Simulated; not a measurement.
**LaP (CsCl type): maximally localised Wannier functions**

Aim: build maximally localised Wannier functions for LaP (CsCl type) from several sets of trial orbitals, and check spreads and centres, and how well the models interpolate the bands. The runs, in order: PBE, anion s p, 4×4×4; PBE, anion s p, 6×6×6; PBE, anion p, 4×4×4; PBE, metal d and anion p, 4×4×4; PBE, metal d and anion p, disentangled, 4×4×4; PBE, metal d, 4×4×4; r2SCAN, anion s p, 4×4×4; r2SCAN, metal d and anion p, disentangled, 4×4×4; r2SCAN, metal d, 4×4×4 (level, trial orbitals, Wannier mesh).

Method: plane waves, PAW.

2 further runs of the same task are left out: 2 that didn't finish. Runs told in other sessions of the task aren't counted.

### 1 The structure to begin with

Symmetry: Pm-3m, No. 221, cubic system. Conventional cell: a = 3.650 Å, b = 3.650 Å, c = 3.650 Å, α = 90.00°, β = 90.00°, γ = 90.00°. Around La (site symmetry m-3m) lie 8 P at 3.16 Å. Around P (site symmetry m-3m) lie 8 La at 3.16 Å.

Structure file:

```cif
data_structure
_symmetry_space_group_name_H-M 'P 1'
_symmetry_Int_Tables_number 1
_cell_length_a 3.6497
_cell_length_b 3.6497
_cell_length_c 3.6497
_cell_angle_alpha 90.000
_cell_angle_beta 90.000
_cell_angle_gamma 90.000
_cell_volume 48.61
loop_
_atom_site_label
_atom_site_type_symbol
_atom_site_fract_x
_atom_site_fract_y
_atom_site_fract_z
_atom_site_occupancy
La1 La 0.00000 0.00000 0.00000 1
P1 P 0.50000 0.50000 0.50000 1
```

The cell was relaxed beforehand with r2SCAN; those runs aren't shown. No run includes spin-orbit coupling, which matters for La.

### 2 PBE, anion s p, 4×4×4

input.yaml reads:

```yaml
crystal:
  lattice:
    - [3.6496601322, 0.0, 0.0]
    - [0.0, 3.6496601322, 0.0]
    - [0.0, 0.0, 3.6496601322]
  atoms:
    - { symbol: La, position: [0.0, 0.0, 0.0] }
    - { symbol: P, position: [0.5, 0.5, 0.5] }
kpoints:
  mp_grid: { grid: [6, 6, 6] }
  band_path:
    path:
      - [[0.0, 0.0, 0.0], [1.575858965491e-51, 0.5, 2.262556817047e-69], [0.5, 0.5, 2.638505880839e-35], [0.0, 0.0, 0.0], [0.5, 0.5, 0.5], [1.575858965491e-51, 0.5, 2.262556817047e-69]]
      - [[0.5, 0.5, 0.5], [0.5, 0.5, 2.638505880839e-35]]
    npoints: 10
hamiltonian:
  xc: pbe
scf:
  occupations: { method: fermi_dirac, width: 0.02 }
  n_extra_bands: 6
output:
  forces: false
  stress: false
  eigenvalues: true
  wannier:
    kmesh: [4, 4, 4]
    projections: [{ species: P, l: s, shell: 3 }, { species: P, l: p, shell: 3 }]
    minimise: true
    write_hr: true
    conv_tol: 1.0e-08
    max_iter: 3000
  write_density: true
  write_potential: true
  elf: true
  volumetric_format: npy
```

Launch:

```bash
> dft run input.yaml --threads 4 --pin off --max-ram 3686MiB --backend cpu --events-out ev --progress --plain --runs-dir out
```

The program printed:

```text
Warning: RAYON_NUM_THREADS=4 ignored (pool sized by the plan → 4); use --threads N
La: projections on atomic orbitals take those of the free atom [Kr 4d10] 4f0 5s2 5p6 5d1 6s2, of charge +0.00 (hamiltonian.pseudopotentials.projection_atoms); the dataset's partial waves leave at most 1.9e-5 of an orbital's norm unspanned inside its sphere
scf.n_extra_bands = 6 over 8 filled bands (N_el = 16.0): the run solves 14 bands
Engine: dft, aarch64-unknown-linux-gnu
Pseudopotentials: kind: paw
Pseudopotential: La, paw, valence charge 11, recommended cutoff 420 eV (normal), La.paw
Pseudopotential: P, paw, valence charge 5, recommended cutoff 420 eV (normal), P.paw
Functional definition: PBE
  parameter kappa = 0.804
  parameter beta = 0.06672455060314922
  exchange = pbe_x(kappa = kappa, mu = beta*pi^2/3)
  correlation = pbe_c(beta = beta)
Crystal: 2 atoms, lattice volume = 48.614 Å³
Basis set: ecut = 420 eV, 949 PW (Γ)
Bands: 14, of which v1, the nominal top of the filled ones, is band 8 counted from 1 (7 counted from 0)
Symmetry: 48 space group operations
Space group: Pm-3m (ITA 221), of the structure as read, at distance tolerance 3.6e-5 Å
k-points: 20 of 216
Non-local potential: La, projectors of the file, l = 0: 3, l = 1: 2, l = 2: 2, l = 3: 3
Non-local potential: P, projectors of the file, l = 0: 2, l = 1: 2, l = 2: 2
PAW form: soft (Blöchl's): semilocal exchange-correlation on the pseudo side does not see the compensation charge
PAW one-centre angular grid: La, 590 points (default); XC on 64 Gauss nodes
PAW one-centre angular grid: P, 110 points (default); XC on 64 Gauss nodes
Initial density: superposition of atomic densities (neutral atoms: chi_scale 0, normalization atom), corrected by the library's trained network
Initial wavefunctions: pseudopotential atomic-orbital guess
Functional: x = pbe(κ = 0.804, μ = 0.2195149727645171), c = pbe(β = 0.06672455060314922)
SCF iter   1: F=—  HF=-7008.202473 eV  |F-HF|=—  |Δ(HF+E_count)|=         —  Δρ=6.54e-3  dr2=4.01e-2  ethr=1.77e-3  ⟨swp⟩=6.0  Hψ=1440  notcnv=0
preconditioner: auto → none  [insulator: Δε(μ)=0.111 eV  Ē_g=11.039 eV  σ=0.020 eV  W_gap=0.85  n_scr=6 (ndim 8)  ℏωp=19.9 eV  f_vac=0.000  D(μ)=0.97/eV (n_scr^D=6)  ε∞_Penn≈4.3]
SCF iter   2: F=—  HF=-7008.200889 eV  |F-HF|=—  |Δ(HF+E_count)|=   1.58e-3  Δρ=5.14e-3  dr2=2.67e-2  ethr=2.51e-4  ⟨swp⟩=2.2  Hψ=600  notcnv=0  defer=24
SCF iter   3: F=—  HF=-7008.195405 eV  |F-HF|=—  |Δ(HF+E_count)|=   5.48e-3  Δρ=1.94e-3  dr2=2.12e-3  ethr=1.67e-4  ⟨swp⟩=2.4  Hψ=436  notcnv=0  defer=24
SCF iter   4: F=—  HF=-7008.195660 eV  |F-HF|=—  |Δ(HF+E_count)|=   2.55e-4  Δρ=3.84e-4  dr2=4.94e-5  ethr=1.33e-5  ⟨swp⟩=2.1  Hψ=409  notcnv=0  defer=24
SCF iter   5: F=—  HF=-7008.195702 eV  |F-HF|=—  |Δ(HF+E_count)|=   4.19e-5  Δρ=9.13e-5  dr2=5.11e-6  ethr=3.09e-7  ⟨swp⟩=2.5  Hψ=428  notcnv=0  defer=24
SCF iter   6: F=—  HF=-7008.195703 eV  |F-HF|=—  |Δ(HF+E_count)|=   1.73e-6  Δρ=1.85e-5  dr2=2.92e-7  ethr=3.20e-8  ⟨swp⟩=2.1  Hψ=346  notcnv=0  defer=24
SCF iter   7: F=-7008.195703 eV  HF=-7008.195703 eV  |F-HF|=1.61e-9  |Δ(HF+E_count)|=   5.80e-8  Δρ=2.33e-6  dr2=3.16e-9  ethr=6.25e-10  ⟨swp⟩=6.3  Hψ=1088  notcnv=0
SCF 1 converged in 7 iterations: F = -7008.195703 eV  dr2 = 3.16e-9
NSCF: frozen V_eff on 62 k-points
NSCF: frozen V_eff on 13 k-points
the Wannier pass solved 13 of the 64 points of its mesh, and has the states at the others by symmetry: states obtained by the crystal's operations at points that were solved too leave a residual of 3.22e-13 eV (read by the count's bands and the next), within 4.17e-6 eV
NSCF: frozen V_eff on 13 k-points
the Wannier pass solved 13 of the 64 points of its mesh, and has the states at the others by symmetry: states obtained by the crystal's operations at points that were solved too leave a residual of 2.99e-13 eV (read by the count's bands and the next), within 4.17e-6 eV
SCF converged after 7 iterations
Free energy (F): -7008.195703 eV
Harris-Foulkes:  -7008.195703 eV  (|F-HF|=1.61e-9)
Internal energy: -7008.192890 eV  (E = F + TS)
E sigma→0 (E₀):  -7008.194297 eV
Entropy (-TS):   -0.002813 eV (-1.407 meV/atom)
Fermi energy:    11.157285 eV
--- Per-component energies (eV) ---
  E_band       = -11.388618
  E_kinetic    = 261.895349
  E_local      = -320.429907  (includes V_loc(G=0)·N_el)
  E_nonlocal   = 130.905029
  E_hartree    = 98.756827
  E_xc         = -201.178093
  E_vxc        = -208.838296  (∫ρ·V_xc dr)
  E_paw        = -5986.923408  (= ΣΔE_a)
  E_vpaw       = -72.434476  (= ΣTr[D̂ρ^β])
  E_aug_tail   = 0.000002  (compensation charges beyond the density's cutoff)
  E_ewald      = -991.218689
  E_smearing   = -0.002813  (= −TS)
  E_closure    = 0.000000  (closes the sum)
  Σ components = -7008.195703   (vs F -7008.195703, Δ=0.00e0)
--- Band table (eV; the first three rows and the last of 20) ---
  k-point 0: bands = ["-21.3383", "-4.6441", "-4.6441", "-4.6441", "1.1673", "10.4734", "10.4734", "11.4024", "11.4024", "11.4024", "13.4660", "13.4660", "13.4660", "13.7589"]
  k-point 1: bands = ["-21.3148", "-4.9682", "-4.6151", "-4.6151", "1.5382", "9.6340", "10.6665", "11.1373", "11.1373", "11.8872", "13.3802", "13.4603", "13.4603", "13.7126"]
  k-point 2: bands = ["-21.2672", "-5.5348", "-4.5562", "-4.5562", "2.3171", "7.9949", "10.6091", "10.6091", "11.1644", "13.0431", "13.1045", "13.4549", "13.4549", "13.6326"]
  k-point 19: bands = ["-21.0676", "-5.3101", "-5.3101", "-5.3101", "3.1768", "7.3431", "7.3431", "7.3431", "13.4897", "13.4897", "13.4897", "13.7991", "13.7991", "13.7991"]
Wannier search: line search 1 of at most 3000: gauge-dependent spread (as the search counts it) 2.7718942 Å², largest recent change 4.4e-2 Å² and fall left 1.4e-4 Å² against conv_tol 1.0e-8 Å², 0 stops escaped
WARN: <dir> 32 periodic images of 32 elements of H(R) lie 4.88e-4 to 1.95e-3 Å beyond their element's nearest image, near the 9.77e-4 Å window within which an element is shared among its images; whether they share it moves the interpolated H(k) by 2.0e-2 eV (Frobenius norm, root mean square over the Brillouin zone); at the model's own mesh points H(k) does not change
```

Wall time 1 s (4 threads of Arm Neoverse V2, shared host); peak memory 0.31 GiB.

wannier.win, as written (k points left out):

```
! dft wannier90 interface
! projections by site (counted from 0) and shell: 1 3S, 1 3P
! states of the run's bands (counted from 1): 5-5, combinations of 6-10
! their least projectability: 0.7417
num_bands = 4
num_wann  = 4
num_iter  = 2000
conv_tol = 1e-8
conv_window = 5
guiding_centres = true
write_hr = true

begin unit_cell_cart
Ang
  3.6496601322  0.0  0.0
  0.0  3.6496601322  0.0
  0.0  0.0  3.6496601322
end unit_cell_cart

begin atoms_frac
La  0.0  0.0  0.0
P  0.5  0.5  0.5
end atoms_frac

mp_grid = 4 4 4
```

wannier.win names the bands that the functions span: 5, combinations of 6-10 (counted from 1; 8 are filled by count, though the bands overlap). Combinations are drawn from entangled bands, so such a model needn't follow any one band.

The head of wannier.spreads.toml:

```toml
omega_i_ang2 = 9.424407214194169
omega_d_ang2 = 0.0029365826290141807
omega_od_ang2 = 1.5659691705057062
omega_total_ang2 = 10.993312967328889
least_projectability = 0.7416511552040808
b_vectors_match_mmn = true
n_iter = 42
converged = true
rejected_fitted_steps = 0
```

The functions (centres in Å, on-site energies from the highest level of the last filled band):

```
n      x      y      z  spread (Å²)  on-site (eV)  nearest atoms  distance (Å)
1  1.448  1.448  1.448        2.714        -3.901             P2          0.65
2  1.710  1.710  2.453        2.760        -3.725             P2          0.65
3  2.453  1.710  1.710        2.760        -3.725             P2          0.65
4  1.710  2.453  1.710        2.760        -3.724             P2          0.65
```

The largest hoppings ⟨m, 0|H|n, R⟩, one of each Hermitian pair (signs follow the phases of the functions):

```
m  n      R  distance (Å)  t (eV)
1  2  0 0 0          1.07  -1.792
1  3  0 0 0          1.07  -1.792
1  4  0 0 0          1.07  -1.791
2  3  0 0 0          1.05  -1.704
2  4  0 0 0          1.05  -1.704
3  4  0 0 0          1.05  -1.704
2  1  0 0 1          2.67  -0.441
3  1  1 0 0          2.67  -0.441
4  1  0 1 0          2.67  -0.440
4  4  0 1 0          3.65   0.428
3  3  1 0 0          3.65   0.427
2  2  0 0 1          3.65   0.427
4  3  0 1 0          3.00  -0.208
4  2  0 1 0          3.00  -0.208
```

Interpolated bands at the corners of the path, eV from the highest level of the last filled band:

```
point      e1     e2     e3     e4
    Γ  -10.28  -0.04  -0.04  -0.04
    X   -8.66  -4.25  -1.09  -1.09
    M   -9.32  -1.99  -1.99   0.07
    Γ  -10.28  -0.04  -0.04  -0.04
    R   -8.27  -4.10  -4.10  -4.10
    X   -8.66  -4.25  -1.09  -1.09
    R   -8.27  -4.10  -4.10  -4.10
    M   -9.32  -1.99  -1.99   0.07
```

Along the path each interpolated band stays within 0.07, 0.41, 0.43, 0.43 eV of the nearest computed level, from the lowest band up.

Density in a lattice plane of the grid's cell (edges 3.65 and 3.65 Å, at 0.000 of the third edge), which holds La.

Ten even steps from '0' (0.07 e/Å³) to '9' (1.69 e/Å³):
```
889998531000000013589998
999997421000000012479999
999875310000000001357899
887653210000000001235678
554432100000000000123445
322210000000000000001222
111000000000000000000011
000000000000000000000000
000000000000000000000000
000000000000000000000000
000000000000000000000000
000000000000000000000000
111000000000000000000011
322210000000000000001222
554432100000000000123445
887653210000000001235678
999875310000000001357899
999997421000000012479999
889998531000000013589998
888998531000000013589988
```
Columns run along the first of these edges and rows up along the second, over one cell in 24 and 20 even steps from the bottom left corner. Atoms in the plane (fractional): La at (0.00, 0.00).

ELF in the same plane.

Ten even steps from '0' (0.02) to '9' (0.84):
```
003699975100000157999630
346899974100000147999864
788999852100000125899988
999998531000000013589999
999875311001110011357899
776542110111111101124567
433211001111111110011233
111000011122222111000011
000000111222222211100000
000000111222222211100000
000000111222222211100000
111000011122222111000011
433211001111111110011233
776542110111111101124567
999875311001110011357899
999998531000000013589999
788999852100000125899988
346899974100000147999864
003699975100000157999630
002589985200000258998520
```
Columns run along the first of these edges and rows up along the second, over one cell in 24 and 20 even steps from the bottom left corner. Atoms in the plane (fractional): La at (0.00, 0.00).

Both are smooth fields of the valence electrons: close to the nuclei they are not physical.

Maxima of ELF outside the ion cores: 0.84 in the shell around P, 1.0 Å from P.

### 3 PBE, anion s p, 6×6×6

Edit input.yaml of step 2 so:

```diff
@@ -25,3 +25,3 @@
   wannier:
-    kmesh: [4, 4, 4]
+    kmesh: [6, 6, 6]
     projections: [{ species: P, l: s, shell: 3 }, { species: P, l: p, shell: 3 }]
@@ -31,5 +31 @@
     max_iter: 3000
-  write_density: true
-  write_potential: true
-  elf: true
-  volumetric_format: npy
```

Launch:

```bash
> dft run input.yaml --threads 4 --pin off --max-ram 3686MiB --backend cpu --events-out ev --progress --plain --runs-dir out
```

The program printed, shortened:

```text
Warning: RAYON_NUM_THREADS=4 ignored (pool sized by the plan → 4); use --threads N
La: projections on atomic orbitals take those of the free atom [Kr 4d10] 4f0 5s2 5p6 5d1 6s2, of charge +0.00 (hamiltonian.pseudopotentials.projection_atoms); the dataset's partial waves leave at most 1.9e-5 of an orbital's norm unspanned inside its sphere
scf.n_extra_bands = 6 over 8 filled bands (N_el = 16.0): the run solves 14 bands
[...]
Pseudopotentials: kind: paw
Pseudopotential: La, paw, valence charge 11, recommended cutoff 420 eV (normal), La.paw
[...]
--- Band table (eV; the first three rows and the last of 20) ---
  k-point 0: bands = ["-21.3383", "-4.6441", "-4.6441", "-4.6441", "1.1673", "10.4734", "10.4734", "11.4024", "11.4024", "11.4024", "13.4660", "13.4660", "13.4660", "13.7589"]
[...]
Wannier search: line search 1 of at most 3000: gauge-dependent spread (as the search counts it) 2.9802447 Å², largest recent change 9.5e-2 Å² and fall left 1.8e-4 Å² against conv_tol 1.0e-8 Å², 0 stops escaped
WARN: <dir> 62 periodic images of 62 elements of H(R) lie 4.88e-4 to 1.95e-3 Å beyond their element's nearest image, near the 9.77e-4 Å window within which an element is shared among its images; whether they share it moves the interpolated H(k) by 4.1e-3 eV (Frobenius norm, root mean [...]
```

Run time: 1.3 s. Hardware: 4 threads of Arm Neoverse V2, shared host; peak memory 0.32 GiB.

wannier.win names the bands that the functions span: 5, combinations of 6-10 (counted from 1; 8 are filled by count, though the bands overlap). Combinations are drawn from entangled bands, so such a model needn't follow any one band.

The head of wannier.spreads.toml:

```toml
omega_i_ang2 = 10.871936243095888
omega_d_ang2 = 0.002765198948976728
omega_od_ang2 = 1.6543583588402986
omega_total_ang2 = 12.529059800885163
least_projectability = 0.7414704875277276
b_vectors_match_mmn = true
n_iter = 40
converged = true
rejected_fitted_steps = 0
```

The functions (centres in Å, on-site energies from the highest level of the last filled band):

```
n      x      y      z  spread (Å²)  on-site (eV)  nearest atoms  distance (Å)
1  1.454  1.454  1.455        3.092        -3.906             P2          0.64
2  1.711  1.711  2.435        3.146        -3.737             P2          0.63
3  2.435  1.711  1.711        3.146        -3.737             P2          0.63
4  1.711  2.435  1.711        3.146        -3.737             P2          0.63
```

Along the path each interpolated band stays within 0.01, 0.20, 0.43, 0.21 eV of the nearest computed level, from the lowest band up.

### 4 PBE, anion p, 4×4×4

Edit input.yaml of step 3 so:

```diff
@@ -25,4 +25,4 @@
   wannier:
-    kmesh: [6, 6, 6]
-    projections: [{ species: P, l: s, shell: 3 }, { species: P, l: p, shell: 3 }]
+    kmesh: [4, 4, 4]
+    projections: [{ species: P, l: p, shell: 3 }]
     minimise: true
```

Launch:

```bash
> dft run input.yaml --threads 4 --pin off --max-ram 3686MiB --backend cpu --events-out ev --progress --plain --runs-dir out
```

The program printed, shortened:

```text
Warning: RAYON_NUM_THREADS=4 ignored (pool sized by the plan → 4); use --threads N
La: projections on atomic orbitals take those of the free atom [Kr 4d10] 4f0 5s2 5p6 5d1 6s2, of charge +0.00 (hamiltonian.pseudopotentials.projection_atoms); the dataset's partial waves leave at most 1.9e-5 of an orbital's norm unspanned inside its sphere
scf.n_extra_bands = 6 over 8 filled bands (N_el = 16.0): the run solves 14 bands
[...]
Pseudopotentials: kind: paw
[...]
E sigma→0 (E₀):  -7008.194297 eV
Entropy (-TS):   -0.002813 eV (-1.407 meV/atom)
Fermi energy:    11.157285 eV
[...]
--- Band table (eV; the first three rows and the last of 20) ---
  k-point 0: bands = ["-21.3383", "-4.6441", "-4.6441", "-4.6441", "1.1673", "10.4734", "10.4734", "11.4024", "11.4024", "11.4024", "13.4660", "13.4660", "13.4660", "13.7589"]
[...]
Wannier search: line search 1 of at most 3000: gauge-dependent spread (as the search counts it) 0.1296161 Å², largest recent change 8.3e-17 Å² and fall left 1.4e-20 Å² against conv_tol 1.0e-8 Å², 0 stops escaped
```

Run time: 0.95 s. Hardware: 4 threads of Arm Neoverse V2, shared host; peak memory 0.3 GiB.

wannier.win names the bands that the functions span: combinations of 6-10 (counted from 1; 8 are filled by count, though the bands overlap). Combinations are drawn from entangled bands, so such a model needn't follow any one band.

The head of wannier.spreads.toml:

```toml
omega_i_ang2 = 10.397206648632558
omega_d_ang2 = 0.0000000000000000000013960676459845518
omega_od_ang2 = 0.1296160809737825
omega_total_ang2 = 10.52682272960634
least_projectability = 0.7416511555525496
b_vectors_match_mmn = true
n_iter = 5
converged = true
rejected_fitted_steps = 0
```

The functions (centres in Å, on-site energies from the highest level of the last filled band):

```
n      x      y      z  spread (Å²)  on-site (eV)  nearest atoms  distance (Å)
1  1.825  1.825  1.825        3.509        -2.001             P2          0.00
2  1.825  1.825  1.825        3.509        -2.001             P2          0.00
3  1.825  1.825  1.825        3.509        -2.001             P2          0.00
```

The largest hoppings ⟨m, 0|H|n, R⟩, one of each Hermitian pair (signs follow the phases of the functions):

```
m  n        R  distance (Å)  t (eV)
3  3    0 1 0          3.65   0.651
2  2    1 0 0          3.65   0.651
1  1    0 0 1          3.65   0.651
2  2   1 -1 1          6.32   0.103
1  1  1 -1 -1          6.32   0.103
1  1   1 1 -1          6.32   0.103
2  2    1 1 1          6.32   0.103
3  3   1 1 -1          6.32   0.103
```

Interpolated bands at the corners of the path, eV from the highest level of the last filled band:

```
point     e1     e2     e3
    Γ  -0.04  -0.04  -0.04
    X  -4.25  -1.09  -1.09
    M  -1.99  -1.99   0.07
    Γ  -0.04  -0.04  -0.04
    R  -4.10  -4.10  -4.10
    X  -4.25  -1.09  -1.09
    R  -4.10  -4.10  -4.10
    M  -1.99  -1.99   0.07
```

Along the path each interpolated band stays within 0.41, 0.46, 0.46 eV of the nearest computed level, from the lowest band up.

[end of part 1 of 3]
